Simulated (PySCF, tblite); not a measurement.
# C₄H₁₂SSeSi₂: geometry, infrared bands and NMR shifts

What infrared bands and NMR shifts should C₄H₁₂SSeSi₂ (`CS/C=C/C([SiH3])([SiH3])[SeH]`) show?

Programs: tblite 0.8.0 and PySCF 2.14.0, with density-fitted response routines of our own. Each step states its level of theory. These are calculated values for one molecule in the gas phase, unless marked as measured. Atoms count from 0, in the outputs and in this text.

## Step 1: The molecule as given

20 atoms, charge 0, multiplicity 1; geometry from: force field or distance geometry start.

Bonds of the start (Å): C0–S1 1.83, S1–C2 1.79, C2–C3 1.35, C3–C4 1.53, C4–Si5 1.87, C4–Si6 1.88, C4–Se7 1.96, C0–H8 1.11, C0–H9 1.12, C0–H10 1.11, C2–H11 1.08, C3–H12 1.07, Si5–H13 1.48, Si5–H14 1.47, Si5–H15 1.46, Si6–H16 1.47, Si6–H17 1.48, Si6–H18 1.48, Se7–H19 1.53.

## Step 2: Relaxing the molecule with GFN2-xTB

Job settings and geometry (Å):

```
{"job": {"kind": "relax", "xc": "GFN2-xTB", "basis": "xTB"}, "charge": 0, "multiplicity": 1}
C      3.252400    -0.194600    -1.018200
S      2.364400     1.338300    -1.493600
C      1.105000     1.110700    -0.235500
C     -0.035600     0.463400    -0.539100
C     -1.129000     0.233000     0.498700
Si    -0.525100    -0.867100     1.882200
Si    -2.599600    -0.611500    -0.307400
Se    -1.730300     1.938300     1.242900
H      4.144100    -0.311500    -1.660500
H      2.576100    -1.071500    -1.156000
H      3.564400    -0.137800     0.041500
H      1.258600     1.518800     0.755000
H     -0.164600     0.073600    -1.530100
H      0.601300    -0.216000     2.582000
H     -1.616700    -1.095700     2.841100
H     -0.066200    -2.148900     1.343500
H     -3.117400     0.226400    -1.392100
H     -2.185000    -1.922100    -0.846000
H     -3.656900    -0.813300     0.705700
H     -2.045100     2.498200    -0.151100
```

Launch:

```sh
> OMP_NUM_THREADS=1 python probes_run.py task.json out
```

This one command runs all jobs of the session in turn.

Output:

```text
step      E/eV     max force
  0    -666.55180    1.749
  1    -666.68456    1.091
  2    -666.74378    0.656
  3    -666.75919    0.373
  4    -666.76669    0.196
  5    -666.77201    0.224
  6    -666.77782    0.233
  7    -666.78173    0.166
  8    -666.78425    0.096
  9    -666.78635    0.129
 10    -666.78883    0.158
 11    -666.79202    0.162
 12    -666.79571    0.195
 13    -666.79916    0.190
 14    -666.80209    0.161
 15    -666.80488    0.128
 16    -666.80735    0.124
 17    -666.80916    0.102
 18    -666.81060    0.107
 19    -666.81199    0.094
 20    -666.81344    0.127
 21    -666.81494    0.128
 22    -666.81640    0.090
 23    -666.81782    0.095
 24    -666.81938    0.109
 25    -666.82106    0.124
 26    -666.82269    0.122
 27    -666.82417    0.082
 28    -666.82552    0.094
 29    -666.82681    0.094
 30    -666.82807    0.113
 31    -666.82928    0.094
 32    -666.83048    0.088
 33    -666.83168    0.095
 34    -666.83301    0.097
 35    -666.83487    0.103
 36    -666.83801    0.165
 37    -666.84299    0.223
 38    -666.84954    0.210
 39    -666.85665    0.265
 40    -666.85070    0.425
 41    -666.86542    0.192
 42    -666.86891    0.217
 43    -666.87937    0.292
 44    -666.88488    0.223
 45    -666.89220    0.287
 46    -666.89562    0.224
 47    -666.90316    0.229
 48    -666.90855    0.221
 49    -666.91775    0.185
 50    -666.92219    0.229
 51    -666.92917    0.253
 52    -666.92783    0.425
 53    -666.93600    0.114
 54    -666.93804    0.116
 55    -666.94116    0.099
 56    -666.94215    0.092
 57    -666.94431    0.087
 58    -666.94515    0.083
 59    -666.94676    0.104
 60    -666.94805    0.084
 61    -666.94933    0.092
 62    -666.95044    0.099
 63    -666.95172    0.105
 64    -666.95336    0.104
 65    -666.95548    0.106
 66    -666.95785    0.123
 67    -666.96002    0.102
 68    -666.96187    0.097
 69    -666.96379    0.105
 70    -666.96571    0.141
 71    -666.96715    0.102
 72    -666.96836    0.064
 73    -666.96943    0.081
 74    -666.97048    0.076
 75    -666.97189    0.077
 76    -666.97320    0.069
 77    -666.97425    0.071
 78    -666.97519    0.077
 79    -666.97626    0.087
 80    -666.97778    0.100
 81    -666.97967    0.112
 82    -666.98158    0.100
 83    -666.98333    0.112
 84    -666.98531    0.131
 85    -666.98732    0.109
 86    -666.98972    0.111
 87    -666.99154    0.119
 88    -666.99388    0.119
 89    -666.99649    0.135
 90    -666.99994    0.147
 91    -667.00271    0.111
 92    -667.00412    0.097
 93    -667.00479    0.072
 94    -667.00536    0.058
 95    -667.00657    0.048
 96    -667.00717    0.052
 97    -667.00794    0.081
 98    -667.00847    0.051
 99    -667.00889    0.039
100    -667.00916    0.033
101    -667.00941    0.055
102    -667.00971    0.075
103    -667.01014    0.072
104    -667.01068    0.060
105    -667.01127    0.079
106    -667.01199    0.086
107    -667.01294    0.087
108    -667.01404    0.064
109    -667.01492    0.063
110    -667.01545    0.055
111    -667.01582    0.047
112    -667.01635    0.055
113    -667.01728    0.074
114    -667.01881    0.073
115    -667.02002    0.060
116    -667.02068    0.044
117    -667.02101    0.038
118    -667.02137    0.046
119    -667.02186    0.054
120    -667.02259    0.049
121    -667.02310    0.053
122    -667.02352    0.050
123    -667.02388    0.042
124    -667.02428    0.044
125    -667.02472    0.045
126    -667.02518    0.044
127    -667.02565    0.055
128    -667.02622    0.049
129    -667.02695    0.062
130    -667.02790    0.072
131    -667.02880    0.071
132    -667.02991    0.082
133    -667.03085    0.088
134    -667.03213    0.103
135    -667.03319    0.078
136    -667.03383    0.083
137    -667.03445    0.057
138    -667.03497    0.055
139    -667.03594    0.052
140    -667.03692    0.066
141    -667.03792    0.083
142    -667.03843    0.066
143    -667.03874    0.042
144    -667.03899    0.037
145    -667.03921    0.041
146    -667.03943    0.030
147    -667.03959    0.029
148    -667.03972    0.024
149    -667.03980    0.022
150    -667.03988    0.019
151    -667.03997    0.024
152    -667.04009    0.025
153    -667.04020    0.031
154    -667.04031    0.030
155    -667.04039    0.017
156    -667.04046    0.018
157    -667.04050    0.016
158    -667.04054    0.013
159    -667.04058    0.014
160    -667.04062    0.014
161    -667.04066    0.015
162    -667.04070    0.013
163    -667.04075    0.013
164    -667.04079    0.015
165    -667.04082    0.013
166    -667.04085    0.016
167    -667.04088    0.013
168    -667.04092    0.014
169    -667.04097    0.016
170    -667.04100    0.012
171    -667.04103    0.013
172    -667.04106    0.012
173    -667.04109    0.011
174    -667.04112    0.012
175    -667.04115    0.013
176    -667.04117    0.015
177    -667.04121    0.015
178    -667.04126    0.017
179    -667.04132    0.017
180    -667.04139    0.014
181    -667.04143    0.013
182    -667.04145    0.011
183    -667.04148    0.010
184    -667.04150    0.011
185    -667.04152    0.012
186    -667.04154    0.011
187    -667.04156    0.010
188    -667.04158    0.010
189    -667.04160    0.007
```

Along the way: (not every step is listed)

```csv
step,energy from step 0 (eV),largest force (eV/Å)
0,0.0000,1.7490
1,-0.1328,1.0914
2,-0.1920,0.6561
3,-0.2074,0.3727
4,-0.2149,0.1955
5,-0.2202,0.2244
6,-0.2260,0.2328
7,-0.2299,0.1659
8,-0.2325,0.0963
25,-0.2693,0.1239
42,-0.3171,0.2173
59,-0.3950,0.1036
76,-0.4214,0.0689
93,-0.4530,0.0721
110,-0.4637,0.0550
127,-0.4739,0.0548
144,-0.4872,0.0372
161,-0.4889,0.0149
178,-0.4895,0.0175
184,-0.4897,0.0110
185,-0.4897,0.0117
186,-0.4897,0.0108
187,-0.4898,0.0100
188,-0.4898,0.0101
189,-0.4898,0.0071
```

Close pairs (by a distance rule), those that changed most:

```csv
bond,before (Å),after (Å),change (Å)
Se7–H19,1.535,1.457,-0.078
C4–Si5,1.868,1.922,+0.054
S1–C2,1.795,1.750,-0.045
C3–C4,1.525,1.482,-0.043
C4–Si6,1.878,1.917,+0.040
C4–Se7,1.955,1.994,+0.039
C0–H9,1.116,1.086,-0.030
C2–C3,1.346,1.326,-0.020
```

The next job starts from the end point, and lists it.

## Step 3: Harmonic vibrations with GFN2-xTB

Job settings and geometry (Å):

```
{"job": {"kind": "ir", "xc": "GFN2-xTB", "basis": "xTB"}, "charge": 0, "multiplicity": 1}
C      2.976798    -0.199991    -1.498746
S      2.565693     1.500749    -1.016815
C      1.021939     1.334526    -0.209628
C      0.314516     0.228753    -0.021815
C     -0.991567     0.110214     0.669337
Si    -0.744034    -0.900558     2.285193
Si    -2.313605    -0.619154    -0.512623
Se    -1.721412     1.849058     1.317941
H      3.942204    -0.145227    -1.991292
H      2.227952    -0.578643    -2.188675
H      3.046438    -0.825056    -0.613089
H      0.688835     2.296544     0.152242
H      0.675343    -0.724746    -0.385854
H      0.227725    -0.187861     3.114879
H     -2.030960    -1.027168     2.966530
H     -0.223294    -2.214205     1.901115
H     -2.457802     0.312571    -1.633846
H     -1.823274    -1.912006    -0.996721
H     -3.567985    -0.765761     0.217312
H     -1.818658     2.478639     0.007581
```

Output:

```text
mode    cm-1     km/mol
  1      34.9      1.88
  2      50.0      0.08
  3      91.9      0.27
  4     128.9      0.46
  5     131.9      1.79
  6     137.1      0.05
  7     146.7      0.19
  8     155.1      0.14
  9     167.5      1.71
 10     190.1      1.50
 11     202.3      0.02
 12     254.3      6.68
 13     311.0      2.58
 14     326.2      2.21
 15     341.0      6.11
 16     449.5      7.97
 17     513.4     11.08
 18     527.5      9.51
 19     531.8     29.75
 20     585.8     69.69
 21     650.1     30.51
 22     683.5     17.29
 23     718.0     13.29
 24     737.4      1.62
 25     755.3     74.03
 26     762.0     23.90
 27     767.3    190.87
 28     775.0    519.27
 29     781.1    302.91
 30     794.3    329.69
 31     850.3    107.16
 32     870.7    118.18
 33     937.2      0.72
 34     946.9     27.31
 35     948.3     11.11
 36    1083.6     65.54
 37    1194.4     13.42
 38    1283.5      0.35
 39    1312.1      0.31
 40    1451.5      6.53
 41    1453.7     11.38
 42    1650.7     14.38
 43    1960.4    411.62
 44    2247.4    120.10
 45    2254.3    161.99
 46    2265.5    529.81
 47    2275.0    234.37
 48    2282.5    156.47
 49    2308.9    385.11
 50    3023.4      2.41
 51    3029.2      9.23
 52    3044.8     23.48
 53    3060.8      4.97
 54    3063.9     19.43
```

The strongest bands and the atoms that carry them (share of the mass-weighted mode):

```csv
cm⁻¹,km/mol,atoms
767,190.9,"H14 27 %, H17 21 %, H15 18 %, H18 16 %"
775,519.3,"H15 25 %, H13 22 %, H16 14 %, H17 13 %"
781,302.9,"H16 30 %, H13 24 %, H17 17 %, H14 11 %"
794,329.7,"H16 16 %, H17 16 %, H15 14 %, H13 13 %"
1960,411.6,H19 99 %
2266,529.8,"H15 81 %, H17 14 %"
2275,234.4,H13 94 %
2309,385.1,H18 91 %
```

## Step 4: NMR shieldings: PBE0/pcSseg-1

Settings changed since step 3:

```diff
@@ -1,2 +1,2 @@
-{"job": {"kind": "ir", "xc": "GFN2-xTB", "basis": "xTB"}, "charge": 0, "multiplicity": 1}
+{"job": {"kind": "nmr", "xc": "PBE0", "basis": "pcSseg-1"}, "charge": 0, "multiplicity": 1}
 C      2.976798    -0.199991    -1.498746
```

Level: GIAO PBE0/pcSseg-1 NMR shielding, non-relativistic, gas phase.

Output:

```text
coarse grid: 76856 points
cycle   1  E = -3537.1208802687  dE = -3.865e-01  |g| = 7.218e-01  |ddm| = 4.364e+00
cycle   2  E = -3537.1251714840  dE = -4.291e-03  |g| = 4.827e-01  |ddm| = 7.316e-01
cycle   3  E = -3537.1473174822  dE = -2.215e-02  |g| = 1.915e-01  |ddm| = 5.660e-01
cycle   4  E = -3537.1558753613  dE = -8.558e-03  |g| = 6.532e-02  |ddm| = 2.950e-01
cycle   5  E = -3537.1569533037  dE = -1.078e-03  |g| = 1.665e-02  |ddm| = 8.576e-02
cycle   6  E = -3537.1570255494  dE = -7.225e-05  |g| = 3.434e-03  |ddm| = 2.115e-02
cycle   7  E = -3537.1570281400  dE = -2.591e-06  |g| = 1.199e-03  |ddm| = 4.443e-03
final grid: 157968 points
cycle   8  E = -3537.1570669653  dE =  2.019e-07  |g| = 1.660e-03  |ddm| = 4.388e-03
cycle   9  E = -3537.1570659772  dE =  9.882e-07  |g| = 2.571e-03  |ddm| = 4.248e-03
cycle  10  E = -3537.1570676624  dE = -1.685e-06  |g| = 3.206e-04  |ddm| = 2.615e-03
cycle  11  E = -3537.1570676903  dE = -2.794e-08  |g| = 4.340e-05  |ddm| = 3.795e-04
cycle  12  E = -3537.1570676908  dE = -5.039e-10  |g| = 1.304e-05  |ddm| = 7.051e-05
converged SCF energy = -3537.1570676908

GIAO shielding tensors (ppm)
atom      isotropic    diamagn.    paramagn.     s11        s22        s33       span
  0 C      168.435     252.330     -83.895    159.816    162.811    182.678     22.863
  1 S      489.160    1055.576    -566.417    321.913    461.595    683.971    362.057
  2 C       50.656     256.619    -205.963    -41.394     48.501    144.862    186.256
  3 C       61.611     259.195    -197.584    -33.582     63.666    154.749    188.330
  4 C      158.919     252.408     -93.489    138.817    151.442    186.497     47.680
  5 Si     407.825     880.053    -472.229    361.893    391.307    470.274    108.381
  6 Si     399.419     880.208    -480.789    352.629    376.920    468.710    116.081
  7 Se    1740.035    2999.099   -1259.064   1396.201   1563.881   2260.022    863.820
  8 H       29.510      27.660       1.850     24.260     26.518     37.753     13.493
  9 H       29.539      31.888      -2.348     25.042     27.536     36.039     10.997
 10 H       29.544      31.675      -2.131     25.086     27.583     35.964     10.879
 11 H       24.996      33.163      -8.166     19.329     22.120     33.539     14.210
 12 H       26.488      37.141     -10.653     22.214     23.615     33.636     11.422
 13 H       27.902      29.254      -1.352     24.162     26.355     33.190      9.028
 14 H       27.491      29.756      -2.265     23.370     25.442     33.660     10.290
 15 H       27.599      29.680      -2.082     24.128     25.493     33.175      9.047
 16 H       28.054      29.971      -1.916     24.462     26.584     33.118      8.655
 17 H       27.293      29.961      -2.668     23.272     25.160     33.449     10.177
 18 H       27.353      29.946      -2.593     23.540     25.381     33.137      9.597
 19 H       29.482      31.343      -1.861     21.148     25.838     41.461     20.313
```

It took 79 s on 1 thread of Arm Neoverse V1, shared host; peak memory 1.2 GiB.

Shifts follow as δ = σ(reference) − σ, with reference shieldings (ppm) from runs at the same level and on the same kind of geometry: 1H TMS 31.72, 13C TMS 186.9, 29Si TMS 349.2, 77Se Me2Se 1758, 33S CS2 504. The references are single molecules in the gas phase. Atoms listed in one row are averaged.

```csv
atoms,environment,σ (ppm),δ (ppm)
C2,alkene CH,50.7,136.3
C3,alkene CH,61.6,125.3
C4,allylic fully substituted sp3 carbon bonded to Se and 2 Si,158.9,28.0
C0,methyl carbon bonded to S,168.4,18.5
H11,hydrogen on an alkene CH,25.00,6.72
H12,hydrogen on an alkene CH,26.49,5.23
"H13, H14, H15, H16, H17, H18",hydrogen on a silicon bonded to C,27.62,4.10
H19,hydrogen on a selenium bonded to C,29.48,2.23
"H8, H9, H10",hydrogen on a methyl carbon bonded to S,29.53,2.19
S1,sulfide sulfur,489,15
"Si5, Si6","silicon bonded to C, 3 H",403.6,-54.5
Se7,"selenium bonded to C, H",1740,18
```

The run also stored atomic charges by several schemes (e):

```csv
atoms,Mulliken,IAO,Hirshfeld,ESP fit
C0,-0.41,-0.51,-0.12,-0.44
S1,0.06,0.18,0.02,-0.09
C2,-0.23,-0.28,-0.08,-0.34
C3,-0.07,-0.20,-0.08,0.26
C4,-0.88,-0.56,-0.15,-0.65
"Si5, Si6",0.57,0.60,0.29,0.38
Se7,-0.09,0.01,0.04,-0.14
```

Mayer bond orders: C0–S1 1.01, S1–C2 1.10, C2–C3 1.80, C3–C4 0.94, C4–Si5 0.80, C4–Si6 0.81, C4–Se7 1.06.

The fields below are evaluated on a grid from the run's orbitals.

Frontier orbitals at PBE0/pcSseg-1, with the share of their density that lies nearest to each atom:

```csv
orbital,energy (eV),lies on
HOMO,-6.03,S1 44 %; C3 19 %; C2 10 %
LUMO,-0.39,Se7 28 %; C4 12 %; H19 11 %
```

ELF in a plane through or near 5 of the atoms.

Ten even steps from '0' (0.00) to '9' (1.00):
```
0000000000000000000000000000
0000000000000000000000000000
0000000000000000000000000000
0000000000000006872000000000
0000000000000039996000000000
0000000000000029996100000000
0000000000000007984355100000
0000000000013102301899700000
0000332562014314512999800000
0007997686068625963699500000
0009997154099923661000000000
0005985897089701331000000000
0000324999036102322342000000
0000004999000039983587100000
0000000231000299993254000000
0000000000000399993111000000
0000000000000069971000000000
0000000000000002200000000000
0000000000000000000000000000
0000000000000000000000000000
```
The map spans 14.1 Å across and 10.2 Å up, centred on the molecule. Atoms in the plane (x, y in Å): C0 (-3.3, -0.2), H8 (-4.4, -0.2), H10 (-3.0, -1.2), H12 (-0.8, -0.4), H15 (1.2, -2.5).

log10 of the density (e/Å³) in the same plane.

Ten even steps from ' ' (-4.0) to '@' (0.6):
```
                                                        
                              ......                    
                            ..::::::::..                
                          ::--======----..              
              ......  ....--==++****++==--::..          
          ..::::::::::::::--==**####**++==--::..        
        ..::--====----======++**####****++==--::        
      ::--==++++++++==++++++++**##%%######**==::..      
    ..--==++**####**++++******####%%######**==::..      
    ::==**##%%%%%%##++##########%%%%####**++==::..      
    ::++**%%@@@@%%##**##@@%%########**++++==--::        
    ::==++####%%%%##++**####**********++====::..        
    ..--==++**##%%##++++**++++**##******++==--..        
      ..::--++****++==--====++##%%##****++==--..        
        ..::--====--::::--==**%%@@##**++++==--..        
            ..::::::....::==++##%%##++++==--::..        
                        ..--==++++++==--::::..          
                          ::::------::::..              
                            ..::::::....                
                                                        
```
The map spans 14.1 Å across and 10.2 Å up, centred on the molecule. Atoms in the plane (x, y in Å): C0 (-3.3, -0.2), H8 (-4.4, -0.2), H10 (-3.0, -1.2), H12 (-0.8, -0.4), H15 (1.2, -2.5).

On the surface of density 0.002 e/bohr³ the electrostatic potential runs from -0.86 V near S1 to 1.16 V near H18.

## Step 5: Summary of results

| quantity | value |
| --- | --- |
| strongest single infrared mode (GFN2-xTB) | 2266 cm⁻¹, 530 km/mol |
| zero-point energy (GFN2-xTB) | 82.2 kcal/mol |
| 13C shifts against TMS (PBE0/pcSseg-1) | 136.3, 125.3, 28.0, 18.5 ppm |
| 1H shifts against TMS (PBE0/pcSseg-1, means over atoms taken as alike) | 6.72, 5.23, 4.10, 2.23, 2.19 ppm |
| 33S shifts against CS2 (PBE0/pcSseg-1) | 15 ppm |
| 29Si shifts against TMS (PBE0/pcSseg-1, means over atoms taken as alike) | -54.5 ppm |
| 77Se shifts against Me2Se (PBE0/pcSseg-1) | 18 ppm |
| surface potential, least and greatest | -0.86 V and 1.16 V |

The optimisation took 189 steps and gained 0.490 eV; among the close pairs (by a distance rule), Se7–H19 changed most, from 1.535 to 1.457 Å. All 54 modes are real, so the xTB geometry is a minimum. The strongest single mode, at 2266 cm⁻¹, moves mainly H15. Unscaled tight-binding wavenumbers are off by several per cent, some by more. Its intensities can rank the bands wrongly. At PBE0/pcSseg-1: The widest tensor belongs to Se7: span 864 ppm, with a paramagnetic part of -1259 ppm. At PBE0/pcSseg-1, counted by nearest atom on the grid, the HOMO lies on S1 44 %; C3 19 %, the LUMO on Se7 28 %; C4 12 %. Spin-orbit coupling is left out, which matters for shieldings and couplings at and beside the heavy atoms.
